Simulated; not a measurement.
# PF2: what a guessed cell relaxes into, part 2 of 4

The task: take a trial cell of PF2 to zero force and stress.

DFT PBE+D3(BJ), scalar-relativistic, plane waves, PAW. Earlier steps stand in the parts before.

## Step 4: Coarse relaxation

The input, input.yaml:

```yaml
crystal:
  lattice:
    - [5.06006114, 0.0, 0.0]
    - [0.0, 5.06006114, 0.0]
    - [0.0, 0.0, 3.56742667]
  atoms:
    - { symbol: P, position: [0.0, 0.0, 0.0] }
    - { symbol: P, position: [0.5, 0.5, 0.5] }
    - { symbol: F, position: [0.301, 0.301, 0.0] }
    - { symbol: F, position: [0.199, 0.801, 0.5] }
    - { symbol: F, position: [0.699, 0.699, 0.0] }
    - { symbol: F, position: [0.801, 0.199, 0.5] }
basis:
  ecutwfc: 420
kpoints:
  mp_grid: { grid: [4, 4, 6] }
hamiltonian:
  xc: pbe
  dispersion: d3bj
scf:
  occupations: { method: gaussian, width: 0.1 }
  lower_state_search: "off"
output:
  forces: true
  stress: true
  eigenvalues: true
relax:
  adjacent_minimum: "off"
  f_tol: 0.04
  max_steps: 70
  cell: { stress_tol: 0.4 }
```

Launch:

```sh
$ dft run input.yaml --threads 1 --pin off --max-ram 2560MiB --backend cpu --events-out ev --progress --plain --runs-dir out
```

The program printed:

```text
Warning: RAYON_NUM_THREADS=1 ignored (pool sized by the plan → 1); use --threads N
Engine: dft, x86_64-unknown-linux-gnu
Pseudopotentials: kind: paw
Pseudopotential: P, paw, valence charge 5, recommended cutoff 420 eV (normal), P.paw
Pseudopotential: F, paw, valence charge 7, recommended cutoff 420 eV (normal), F.paw
Functional definition: PBE
  parameter kappa = 0.804
  parameter beta = 0.06672455060314922
  exchange = pbe_x(kappa = kappa, mu = beta*pi^2/3)
  correlation = pbe_c(beta = beta)
Crystal: 6 atoms, lattice volume = 91.341 Å³
Basis set: ecut = 420 eV, 1783 PW (Γ), exchange–correlation on 72×72×48 points (8 copies of the dense FFT grid, shifted against one another)
Bands: 25, of which v1, the nominal top of the filled ones, is band 19 counted from 1 (18 counted from 0)
Symmetry: 16 space group operations
Space group: P42/mnm (ITA 136), of the structure as read, at distance tolerance 4.5e-5 Å
k-points: 24 of 96
Non-local potential: P, projectors of the file, l = 0: 2, l = 1: 2, l = 2: 2
Non-local potential: F, projectors of the file, l = 0: 2, l = 1: 2, l = 2: 1
PAW form: soft (Blöchl's): semilocal exchange-correlation on the pseudo side does not see the compensation charge
PAW one-centre angular grid: P, 110 points (default); XC on 64 Gauss nodes
PAW one-centre angular grid: F, 110 points (default); XC on 64 Gauss nodes
Initial density: superposition of atomic densities (neutral atoms: chi_scale 0, normalization atom), corrected by the library's trained network
Initial wavefunctions: pseudopotential atomic-orbital guess
Functional: x = pbe(κ = 0.804, μ = 0.2195149727645171), c = pbe(β = 0.06672455060314922)
SCF iter   1: F=—  HF=-4739.303778 eV  |F-HF|=—  |Δ(HF+E_count)|=         —  Δρ=3.38e-3  dr2=9.44e-3  ethr=1.77e-3  ⟨swp⟩=5.5  Hψ=2809  notcnv=0
preconditioner: auto → LDOS  [metal: Δε(μ)=0.051 eV  Ē_g=12.455 eV  σ=0.100 eV  W_gap=0.27  n_scr=18 (ndim 8)  ℏωp=24.0 eV  f_vac=0.094  D(μ)=4.64/eV (n_scr^D=38)  β→1.0]
SCF iter   2: F=—  HF=-4739.304439 eV  |F-HF|=—  |Δ(HF+E_count)|=   6.61e-4  Δρ=1.27e-3  dr2=9.71e-4  ethr=2.48e-5  ⟨swp⟩=2.4  Hψ=1304  notcnv=0
SCF iter   3: F=—  HF=-4739.304628 eV  |F-HF|=—  |Δ(HF+E_count)|=   1.89e-4  Δρ=2.64e-4  dr2=9.48e-5  ethr=2.56e-6  ⟨swp⟩=2.1  Hψ=966  notcnv=0
SCF iter   4: F=—  HF=-4739.304915 eV  |F-HF|=—  |Δ(HF+E_count)|=   2.88e-4  Δρ=8.97e-5  dr2=1.14e-5  ethr=2.50e-7  ⟨swp⟩=2.5  Hψ=957  notcnv=0
SCF iter   5: F=—  HF=-4739.304915 eV  |F-HF|=—  |Δ(HF+E_count)|=   3.19e-7  Δρ=6.34e-5  dr2=2.63e-6  ethr=2.99e-8  ⟨swp⟩=2.0  Hψ=961  notcnv=0
SCF iter   6: F=-4739.304915 eV  HF=-4739.304915 eV  |F-HF|=6.55e-9  |Δ(HF+E_count)|=   4.80e-7  Δρ=8.33e-6  dr2=6.00e-8  ethr=2.63e-10  ⟨swp⟩=8.5  Hψ=3601  notcnv=0
SCF 1 converged in 6 iterations: F = -4739.304915 eV  dr2 = 6.00e-8
relax step   1: F+E_penalty+E_count = -4739.30491486 eV  Δ(F+E_penalty+E_count) = +0.000e0 eV  max|allowed force component| = 1.432e-1 eV/Å  Δτ_max = 0.0000 Å  P = -5.296 GPa  Ω = 91.341 Å³  (6 SCF iters, dr2 threshold 1.00e-7 eV, accepted)
Crystal: 6 atoms, lattice volume = 86.381 Å³
Basis set: ecut = 420 eV, 1711 PW (Γ), exchange–correlation on 72×72×48 points (8 copies of the dense FFT grid, shifted against one another)
Initial density: handed on by an earlier stage of this run
Initial wavefunctions: those handed on with the density
iter 1 solved again at ethr=1.05e-4 eV; its pass at ethr=3.10e-3 eV (dr2=4.00e-2 eV) is discarded
SCF iter   1: F=—  HF=-4739.477854 eV  |F-HF|=—  |Δ(HF+E_count)|=         —  Δρ=7.81e-3  dr2=4.01e-2  ethr=1.05e-4  ⟨swp⟩=1.9  Hψ=3356  notcnv=0
preconditioner: auto → LDOS  [metal: Δε(μ)=0.021 eV  Ē_g=12.824 eV  σ=0.100 eV  W_gap=0.12  n_scr=18 (ndim 8)  ℏωp=24.6 eV  f_vac=0.060  D(μ)=6.00/eV (n_scr^D=64)  β→1.0]
SCF iter   2: F=—  HF=-4739.471524 eV  |F-HF|=—  |Δ(HF+E_count)|=   6.33e-3  Δρ=4.43e-3  dr2=1.51e-2  ethr=1.05e-4  ⟨swp⟩=2.5  Hψ=984  notcnv=0
SCF iter   3: F=—  HF=-4739.469388 eV  |F-HF|=—  |Δ(HF+E_count)|=   2.14e-3  Δρ=1.57e-3  dr2=2.72e-3  ethr=3.97e-5  ⟨swp⟩=1.7  Hψ=793  notcnv=0
SCF iter   4: F=—  HF=-4739.468866 eV  |F-HF|=—  |Δ(HF+E_count)|=   5.22e-4  Δρ=5.53e-4  dr2=2.13e-4  ethr=7.16e-6  ⟨swp⟩=2.4  Hψ=877  notcnv=0
SCF iter   5: F=—  HF=-4739.469041 eV  |F-HF|=—  |Δ(HF+E_count)|=   1.75e-4  Δρ=6.61e-5  dr2=2.67e-6  ethr=5.60e-7  ⟨swp⟩=2.3  Hψ=922  notcnv=0
SCF iter   6: F=-4739.469043 eV  HF=-4739.469043 eV  |F-HF|=2.22e-7  |Δ(HF+E_count)|=   2.19e-6  Δρ=1.48e-5  dr2=1.55e-7  ethr=1.58e-9  ⟨swp⟩=7.9  Hψ=3351  notcnv=0
SCF 2 converged in 6 iterations: F = -4739.469043 eV  dr2 = 1.55e-7
relax step   2: F+E_penalty+E_count = -4739.46904312 eV  Δ(F+E_penalty+E_count) = -1.641e-1 eV  max|allowed force component| = 1.176e-1 eV/Å  Δτ_max = 0.0152 Å  P = -1.650 GPa  Ω = 86.381 Å³  energy of the carried Pulay correction = +1.735e-2 eV  (6 SCF iters, dr2 threshold 6.00e-7 eV, accepted)
Crystal: 6 atoms, lattice volume = 80.827 Å³
Basis set: ecut = 420 eV, 1573 PW (Γ), exchange–correlation on 72×72×48 points (8 copies of the dense FFT grid, shifted against one another)
iter 1 solved again at ethr=2.51e-4 eV; its pass at ethr=3.10e-3 eV (dr2=9.53e-2 eV) is discarded
SCF iter   1: F=—  HF=-4739.697739 eV  |F-HF|=—  |Δ(HF+E_count)|=         —  Δρ=1.45e-2  dr2=9.59e-2  ethr=2.51e-4  ⟨swp⟩=1.5  Hψ=3768  notcnv=0
preconditioner: auto → LDOS  [insulator: Δε(μ)=0.317 eV  Ē_g=13.288 eV  σ=0.100 eV  W_gap=0.63  n_scr=18 (ndim 8)  ℏωp=25.5 eV  f_vac=0.031  D(μ)=3.12/eV (n_scr^D=26)  ε∞_Penn≈4.7  β→1.0]
SCF iter   2: F=—  HF=-4739.680550 eV  |F-HF|=—  |Δ(HF+E_count)|=   1.72e-2  Δρ=5.27e-3  dr2=1.87e-2  ethr=2.51e-4  ⟨swp⟩=2.0  Hψ=1097  notcnv=0
SCF iter   3: F=—  HF=-4739.677427 eV  |F-HF|=—  |Δ(HF+E_count)|=   3.12e-3  Δρ=1.59e-3  dr2=1.45e-3  ethr=4.91e-5  ⟨swp⟩=2.4  Hψ=980  notcnv=0
SCF iter   4: F=—  HF=-4739.677313 eV  |F-HF|=—  |Δ(HF+E_count)|=   1.14e-4  Δρ=9.05e-4  dr2=4.22e-4  ethr=3.81e-6  ⟨swp⟩=2.0  Hψ=954  notcnv=0
SCF iter   5: F=—  HF=-4739.677894 eV  |F-HF|=—  |Δ(HF+E_count)|=   5.81e-4  Δρ=1.02e-4  dr2=7.60e-6  ethr=1.11e-6  ⟨swp⟩=2.2  Hψ=896  notcnv=0
SCF iter   6: F=-4739.677896 eV  HF=-4739.677896 eV  |F-HF|=2.04e-7  |Δ(HF+E_count)|=   1.41e-6  Δρ=1.93e-5  dr2=2.09e-7  ethr=1.58e-9  ⟨swp⟩=6.2  Hψ=3785  notcnv=0
SCF 3 converged in 6 iterations: F = -4739.677896 eV  dr2 = 2.09e-7
relax step   3: F+E_penalty+E_count = -4739.67789572 eV  Δ(F+E_penalty+E_count) = -2.089e-1 eV  max|allowed force component| = 1.174e-1 eV/Å  Δτ_max = 0.0390 Å  P = +1.410 GPa  Ω = 80.827 Å³  energy of the carried Pulay correction = +3.797e-2 eV  (6 SCF iters, dr2 threshold 6.00e-7 eV, accepted)
[... from here on, the SCF cycles and remarks between the steps are left out ...]
relax step   4: F+E_penalty+E_count = -4739.72700139 eV  Δ(F+E_penalty+E_count) = -4.911e-2 eV  max|allowed force component| = 2.318e-1 eV/Å  Δτ_max = 0.0222 Å  P = +2.659 GPa  Ω = 77.606 Å³  energy of the carried Pulay correction = +5.055e-2 eV  (5 SCF iters, dr2 threshold 6.00e-7 eV, accepted)
relax step   5: F+E_penalty+E_count = -4739.76312955 eV  Δ(F+E_penalty+E_count) = -3.613e-2 eV  max|allowed force component| = 1.551e-1 eV/Å  Δτ_max = 0.0240 Å  P = +0.470 GPa  Ω = 79.922 Å³  energy of the carried Pulay correction = +4.145e-2 eV  (5 SCF iters, dr2 threshold 6.00e-7 eV, accepted)
relax step   6: F+E_penalty+E_count = -4739.77834099 eV  Δ(F+E_penalty+E_count) = -1.521e-2 eV  max|allowed force component| = 7.942e-2 eV/Å  Δτ_max = 0.0302 Å  P = -0.127 GPa  Ω = 80.904 Å³  energy of the carried Pulay correction = +3.767e-2 eV  (5 SCF iters, dr2 threshold 6.00e-7 eV, accepted)
relax step   7: F+E_penalty+E_count = -4739.78412109 eV  Δ(F+E_penalty+E_count) = -5.780e-3 eV  max|allowed force component| = 2.822e-2 eV/Å  Δτ_max = 0.0283 Å  P = +0.147 GPa  Ω = 81.298 Å³  energy of the carried Pulay correction = +3.617e-2 eV  (4 SCF iters, dr2 threshold 3.94e-7 eV, accepted)
relax step   8: F+E_penalty+E_count = -4739.80811429 eV  Δ(F+E_penalty+E_count) = -2.399e-2 eV  max|allowed force component| = 3.180e-2 eV/Å  Δτ_max = 0.0000 Å  P = +0.433 GPa  Ω = 81.298 Å³  stress off target by 1.99e0 GPa  SCF on the basis re-selected at this cell (its energy is not comparable with the rows above)  (6 SCF iters)
relax step   9: F+E_penalty+E_count = -4739.83195751 eV  Δ(F+E_penalty+E_count) = -2.384e-2 eV  max|allowed force component| = 4.901e-2 eV/Å  Δτ_max = 0.0378 Å  P = +0.493 GPa  Ω = 82.220 Å³  energy of the carried Pulay correction = -3.273e-3 eV  (5 SCF iters, dr2 threshold 6.00e-7 eV, accepted)
relax step  10: F+E_penalty+E_count = -4739.84104835 eV  Δ(F+E_penalty+E_count) = -9.091e-3 eV  max|allowed force component| = 1.465e-1 eV/Å  Δτ_max = 0.1187 Å  P = +2.532 GPa  Ω = 85.381 Å³  energy of the carried Pulay correction = -1.441e-2 eV  (7 SCF iters, dr2 threshold 6.00e-7 eV, accepted)
relax step  11: F+E_penalty+E_count = -4739.85182176 eV  Δ(F+E_penalty+E_count) = -1.077e-2 eV  max|allowed force component| = 6.293e-2 eV/Å  Δτ_max = 0.0365 Å  P = -0.258 GPa  Ω = 86.130 Å³  energy of the carried Pulay correction = -1.712e-2 eV  (6 SCF iters, dr2 threshold 6.00e-7 eV, accepted)
relax step  12: F+E_penalty+E_count = -4739.85461360 eV  Δ(F+E_penalty+E_count) = -2.792e-3 eV  max|allowed force component| = 7.711e-3 eV/Å  Δτ_max = 0.0272 Å  P = +0.394 GPa  Ω = 86.707 Å³  energy of the carried Pulay correction = -1.917e-2 eV  (6 SCF iters, dr2 threshold 2.48e-7 eV, accepted)
relax step  13: F+E_penalty+E_count = -4739.84354883 eV  Δ(F+E_penalty+E_count) = +1.106e-2 eV  max|allowed force component| = 4.375e-2 eV/Å  Δτ_max = 0.0524 Å  P = +0.068 GPa  Ω = 89.802 Å³  energy of the carried Pulay correction = -2.971e-2 eV  (5 SCF iters, dr2 threshold 6.00e-7 eV, rejected (line search))
relax step  14: F+E_penalty+E_count = -4739.85138486 eV  Δ(F+E_penalty+E_count) = +3.229e-3 eV  max|allowed force component| = 1.956e-3 eV/Å  Δτ_max = 0.0287 Å  P = +0.005 GPa  Ω = 88.474 Å³  energy of the carried Pulay correction = -2.527e-2 eV  (8 SCF iters, accepted)
relax step  15: F+E_penalty+E_count = -4739.90689998 eV  Δ(F+E_penalty+E_count) = -5.552e-2 eV  max|allowed force component| = 2.179e-3 eV/Å  Δτ_max = 0.0000 Å  P = +1.131 GPa  Ω = 88.474 Å³  stress off target by 1.92e0 GPa  SCF on the basis re-selected at this cell (its energy is not comparable with the rows above)  (7 SCF iters)
relax step  16: F+E_penalty+E_count = -4739.91823310 eV  Δ(F+E_penalty+E_count) = -1.133e-2 eV  max|allowed force component| = 9.037e-3 eV/Å  Δτ_max = 0.0380 Å  P = +0.497 GPa  Ω = 91.851 Å³  energy of the carried Pulay correction = -1.154e-2 eV  (7 SCF iters, dr2 threshold 6.00e-7 eV, accepted)
relax step  17: F+E_penalty+E_count = -4739.91196135 eV  Δ(F+E_penalty+E_count) = +6.272e-3 eV  max|allowed force component| = 5.904e-2 eV/Å  Δτ_max = 0.0451 Å  P = +0.228 GPa  Ω = 95.812 Å³  energy of the carried Pulay correction = -2.458e-2 eV  (7 SCF iters, dr2 threshold 6.00e-7 eV, accepted)
relax step  18: F+E_penalty+E_count = -4739.91745877 eV  Δ(F+E_penalty+E_count) = -5.497e-3 eV  max|allowed force component| = 3.540e-2 eV/Å  Δτ_max = 0.0267 Å  P = -0.310 GPa  Ω = 94.640 Å³  energy of the carried Pulay correction = -2.082e-2 eV  (6 SCF iters, dr2 threshold 2.18e-7 eV, accepted)
relax step  19: F+E_penalty+E_count = -4739.91787381 eV  Δ(F+E_penalty+E_count) = -4.150e-4 eV  max|allowed force component| = 6.667e-5 eV/Å  Δτ_max = 0.0049 Å  P = -0.025 GPa  Ω = 94.698 Å³  energy of the carried Pulay correction = -2.103e-2 eV  (6 SCF iters, dr2 threshold 4.56e-7 eV, accepted)
relax step  20: F+E_penalty+E_count = -4739.95562891 eV  Δ(F+E_penalty+E_count) = -3.776e-2 eV  max|allowed force component| = 4.772e-4 eV/Å  Δτ_max = 0.0000 Å  P = +0.724 GPa  Ω = 94.698 Å³  stress off target by 1.20e0 GPa  SCF on the basis re-selected at this cell (its energy is not comparable with the rows above)  (7 SCF iters)
relax step  21: F+E_penalty+E_count = -4739.95836812 eV  Δ(F+E_penalty+E_count) = -2.739e-3 eV  max|allowed force component| = 4.074e-3 eV/Å  Δτ_max = 0.0163 Å  P = +0.340 GPa  Ω = 97.197 Å³  energy of the carried Pulay correction = -9.291e-3 eV  (7 SCF iters, dr2 threshold 6.00e-7 eV, accepted)
relax step  22: F+E_penalty+E_count = -4739.95168349 eV  Δ(F+E_penalty+E_count) = +6.685e-3 eV  max|allowed force component| = 1.057e-2 eV/Å  Δτ_max = 0.0116 Å  P = +0.001 GPa  Ω = 99.123 Å³  energy of the carried Pulay correction = -1.800e-2 eV  (6 SCF iters, dr2 threshold 6.00e-7 eV, accepted)
Basis set: ecut = 420 eV, 1919 PW (Γ), exchange–correlation on 64×64×64 points (8 copies of the dense FFT grid, shifted against one another)
iter 1 solved again at ethr=3.30e-7 eV; its pass at ethr=3.10e-3 eV (dr2=1.25e-4 eV) is discarded
SCF iter   1: F=—  HF=-4739.973800 eV  |F-HF|=—  |Δ(HF+E_count)|=         —  Δρ=6.43e-4  dr2=6.45e-5  ethr=3.30e-7  ⟨swp⟩=4.1  Hψ=4906  notcnv=0
preconditioner: auto → LDOS  [metal: Δε(μ)=0.059 eV  Ē_g=9.810 eV  σ=0.100 eV  W_gap=0.32  n_scr=18 (ndim 8)  ℏωp=20.4 eV  f_vac=0.059  D(μ)=9.65/eV (n_scr^D=122)  β→1.0]
SCF iter   2: F=—  HF=-4739.973958 eV  |F-HF|=—  |Δ(HF+E_count)|=   1.58e-4  Δρ=2.10e-4  dr2=1.74e-5  ethr=1.70e-7  ⟨swp⟩=2.0  Hψ=1058  notcnv=0
SCF iter   3: F=—  HF=-4739.973951 eV  |F-HF|=—  |Δ(HF+E_count)|=   7.51e-6  Δρ=2.56e-5  dr2=3.07e-7  ethr=4.57e-8  ⟨swp⟩=2.2  Hψ=1023  notcnv=0
SCF iter   4: F=—  HF=-4739.973951 eV  |F-HF|=—  |Δ(HF+E_count)|=   1.81e-7  Δρ=1.47e-5  dr2=1.70e-7  ethr=8.08e-10  ⟨swp⟩=2.5  Hψ=1028  notcnv=0
SCF iter   5: F=—  HF=-4739.973951 eV  |F-HF|=—  |Δ(HF+E_count)|=   2.05e-8  Δρ=5.80e-6  dr2=2.84e-8  ethr=4.47e-10  ⟨swp⟩=1.1  Hψ=604  notcnv=0
SCF iter   6: F=—  HF=-4739.973951 eV  |F-HF|=—  |Δ(HF+E_count)|=   3.27e-9  Δρ=2.30e-6  dr2=5.76e-9  ethr=7.48e-11  ⟨swp⟩=2.1  Hψ=930  notcnv=0
SCF iter   7: F=-4739.973951 eV  HF=-4739.973951 eV  |F-HF|=6.96e-10  |Δ(HF+E_count)|=   1.12e-9  Δρ=9.97e-7  dr2=1.11e-9  ethr=1.01e-11  ⟨swp⟩=5.2  Hψ=2431  notcnv=0
SCF 23 converged in 7 iterations: F = -4739.973951 eV  dr2 = 1.11e-9
relax step  23: F+E_penalty+E_count = -4739.97395106 eV  Δ(F+E_penalty+E_count) = -2.227e-2 eV  max|allowed force component| = 1.092e-2 eV/Å  Δτ_max = 0.0000 Å  P = +0.148 GPa  Ω = 99.123 Å³  stress off target by 3.38e-1 GPa  SCF on the basis re-selected at this cell (its energy is not comparable with the rows above)  (7 SCF iters)
basis re-selected at this cell: Δ(F+E_penalty+E_count) = -2.227e-2 eV, ΔP = +0.147 GPa vs the last step (what re-selecting the basis moved, of the pressure what is left beyond the Pulay correction that the steps carried, after the strain that the cell walked since its last selection, with what the two solves' SCF thresholds leave and, on support functions, any second-order correction that the steps lacked; it is no measure of the basis error at this ecutwfc). The dense FFT grid was sized anew with the basis: this SCF ran on 32×32×32 points, the steps before it on 32×32×30, so part of this shift can come from that change (see relax.cell in the input reference). This SCF's stress stands 3.38e-1 GPa from its target on what of the cell is left free (relax.cell.stress_tol is 4.00e-1 GPa) and its largest allowed force component is 1.09e-2 eV/Å (relax.f_tol is 4.00e-2 eV/Å): within both
SCF converged after 7 iterations
Free energy (F): -4739.973951 eV
Harris-Foulkes:  -4739.973951 eV  (|F-HF|=6.96e-10)
Internal energy: -4739.925736 eV  (E = F + TS)
E sigma→0 (E₀):  -4739.949844 eV
Entropy (-TS):   -0.048215 eV (-8.036 meV/atom)
Fermi energy:    3.541115 eV
--- Per-component energies (eV) ---
  E_band       = -255.041996
  E_kinetic    = 955.434128
  E_local      = -2888.896254  (includes V_loc(G=0)·N_el)
  E_nonlocal   = 359.624498
  E_hartree    = 1057.745988
  E_xc         = -434.158581
  E_vxc        = -520.053650  (∫ρ·V_xc dr)
  E_paw        = -1938.319338  (= ΣΔE_a)
  E_vpaw       = -276.652024  (= ΣTr[D̂ρ^β])
  E_aug_tail   = 0.008170  (compensation charges beyond the density's cutoff)
  E_ewald      = -1850.726418
  E_disp       = -0.637929  (pairwise vdW)
  E_smearing   = -0.048215  (= −TS)
  E_closure    = -0.000000  (closes the sum)
  Σ components = -4739.973951   (vs F -4739.973951, Δ=0.00e0)
--- Forces (eV/Å), atoms counted from 1 ---
  atom   1  P      0.00000000     0.00000000     0.00000000
  atom   2  P     -0.00000000     0.00000000    -0.00000000
  atom   3  F      0.01092047     0.01092047     0.00000000
  atom   4  F     -0.01092047     0.01092047     0.00000000
  atom   5  F     -0.01092047    -0.01092047    -0.00000000
  atom   6  F      0.01092047    -0.01092047    -0.00000000
  max |Σ_I F_I| component: 1.04e-17 eV/Å
--- Stress (GPa, compression-positive) ---
        0.052916      -0.000000       0.000000
       -0.000000       0.052916       0.000000
        0.000000       0.000000       0.338224
  P = ⅓ Tr σ = 0.1480 GPa (1.480 kbar)
--- Band table (eV; the first three rows and the last of 24) ---
  k-point 0: bands = ["-21.8350", "-21.4881", "-21.4474", "-21.4474", "-8.1330", "-6.6631", "-4.5649", "-4.5649", "-3.8857", "-2.9240", "-2.4038", "-2.4038", "-2.2236", "-2.2236", "-2.0977", "-1.9025", "-1.4926", "0.9420", "3.0222", "3.0701", "3.0701", "5.0124", "10.1004", "10.1187", "10.6098"]
  k-point 1: bands = ["-21.8118", "-21.5113", "-21.4468", "-21.4468", "-8.0549", "-6.7917", "-4.5542", "-4.5542", "-3.8302", "-2.8713", "-2.5079", "-2.5079", "-2.3417", "-2.1852", "-2.1852", "-2.1560", "-1.0025", "0.8875", "3.1241", "3.2081", "3.2081", "4.8072", "10.3408", "10.4325", "10.5660"]
  k-point 2: bands = ["-21.7484", "-21.5749", "-21.4456", "-21.4456", "-7.8309", "-7.1122", "-4.5320", "-4.5320", "-3.6514", "-2.8789", "-2.7257", "-2.6610", "-2.6610", "-2.3129", "-2.1591", "-2.1591", "-0.3341", "0.6828", "3.4041", "3.4885", "3.4885", "4.3328", "10.4686", "10.4686", "10.9477"]
  k-point 23: bands = ["-21.6074", "-21.6074", "-21.4902", "-21.4902", "-7.7701", "-7.7701", "-4.4481", "-4.4481", "-3.6412", "-3.6412", "-2.5437", "-2.5437", "-1.9588", "-1.9588", "-1.9544", "-1.9544", "-0.2120", "-0.2120", "3.9821", "3.9821", "4.0731", "4.0731", "8.7764", "8.7764", "12.8121"]
--- Relaxed structure (19 steps of the walk, 18 accepted, 4 SCFs on fresh bases) ---
  F+E_penalty+E_count = -4739.97395106 eV   max|allowed force component| = 1.092e-2 eV/Å   (the final SCF, on the basis selected at the relaxed cell)
  cell:  # Å, volume = 99.1234 Å³
    - [4.684541360349209, -1.5147423303297955e-33, 0.0]
    - [-6.491752844270552e-34, 4.684541360349209, 0.0]
    - [0.0, 0.0, 4.5169165137538405]
  atoms:
    - { symbol: P, position: [-5.6140560150843805e-34, 7.427909322224283e-19, 0.0] }
    - { symbol: P, position: [0.5, 0.5, 0.5000000000000001] }
    - { symbol: F, position: [0.26308823490717037, 0.26308823490717037, 0.0] }
    - { symbol: F, position: [0.2369117650928296, 0.7630882349071705, 0.5000000000000001] }
    - { symbol: F, position: [0.7369117650928295, 0.7369117650928295, 0.0] }
    - { symbol: F, position: [0.7630882349071705, 0.2369117650928296, 0.5000000000000001] }
```

Wall time 91 s (1 thread of Intel Xeon at 2.70GHz, shared host); peak memory 0.39 GiB.

The steps of the relaxation:

| step | energy from step 1 (eV/cell) | largest force component (eV/Å) | pressure (GPa) | volume (Å³) |
| --- | --- | --- | --- | --- |
| 1 | 0.0000 | 0.1432 | -5.30 | 91.34 |
| 2 | -0.1641 | 0.1176 | -1.65 | 86.38 |
| 3 | -0.3730 | 0.1174 | 1.41 | 80.83 |
| 4 | -0.4221 | 0.2318 | 2.66 | 77.61 |
| 5 | -0.4582 | 0.1551 | 0.47 | 79.92 |
| 6 | -0.4734 | 0.0794 | -0.13 | 80.90 |
| 7 | -0.4792 | 0.0282 | 0.15 | 81.30 |
| 8 | -0.5032 | 0.0318 | 0.43 | 81.30 |
| 9 | -0.5270 | 0.0490 | 0.49 | 82.22 |
| 10 | -0.5361 | 0.1465 | 2.53 | 85.38 |
| 11 | -0.5469 | 0.0629 | -0.26 | 86.13 |
| 12 | -0.5497 | 0.0077 | 0.39 | 86.71 |
| 13 | -0.5386 | 0.0437 | 0.07 | 89.80 |
| 14 | -0.5465 | 0.0020 | 0.00 | 88.47 |
| 15 | -0.6020 | 0.0022 | 1.13 | 88.47 |
| 16 | -0.6133 | 0.0090 | 0.50 | 91.85 |
| 17 | -0.6070 | 0.0590 | 0.23 | 95.81 |
| 18 | -0.6125 | 0.0354 | -0.31 | 94.64 |
| 19 | -0.6130 | 0.0001 | -0.02 | 94.70 |
| 20 | -0.6507 | 0.0005 | 0.72 | 94.70 |
| 21 | -0.6535 | 0.0041 | 0.34 | 97.20 |
| 22 | -0.6468 | 0.0106 | 0.00 | 99.12 |
| 23 | -0.6690 | 0.0109 | 0.15 | 99.12 |

Step 1 is the start. Steps 8, 15, 20, 23 each repeat the geometry before them on a plane-wave basis chosen anew, so the energy can jump there without any move. Step 13 was tried and not accepted. The walk judges its steps with a correction for the finite basis (Pulay term) that this column leaves out, so accepted steps can climb here and lower ones be refused.

|  | before | after | change |
| --- | --- | --- | --- |
| a (Å) | 5.060 | 4.685 | -7.4 % |
| b (Å) | 5.060 | 4.685 | -7.4 % |
| c (Å) | 3.567 | 4.517 | +26.6 % |
| volume (Å³/atom) | 15.22 | 16.52 | +8.5 % |
| shortest distance (Å) | 2.154 | 1.743 | -19.1 % |
| space group (0.01 Å) | P4_2/mnm | P4_2/mnm | same |

The run keeps the 16 symmetry operations of the start, so it could not have lowered the symmetry.

(Part 2 of 4 ends here.)
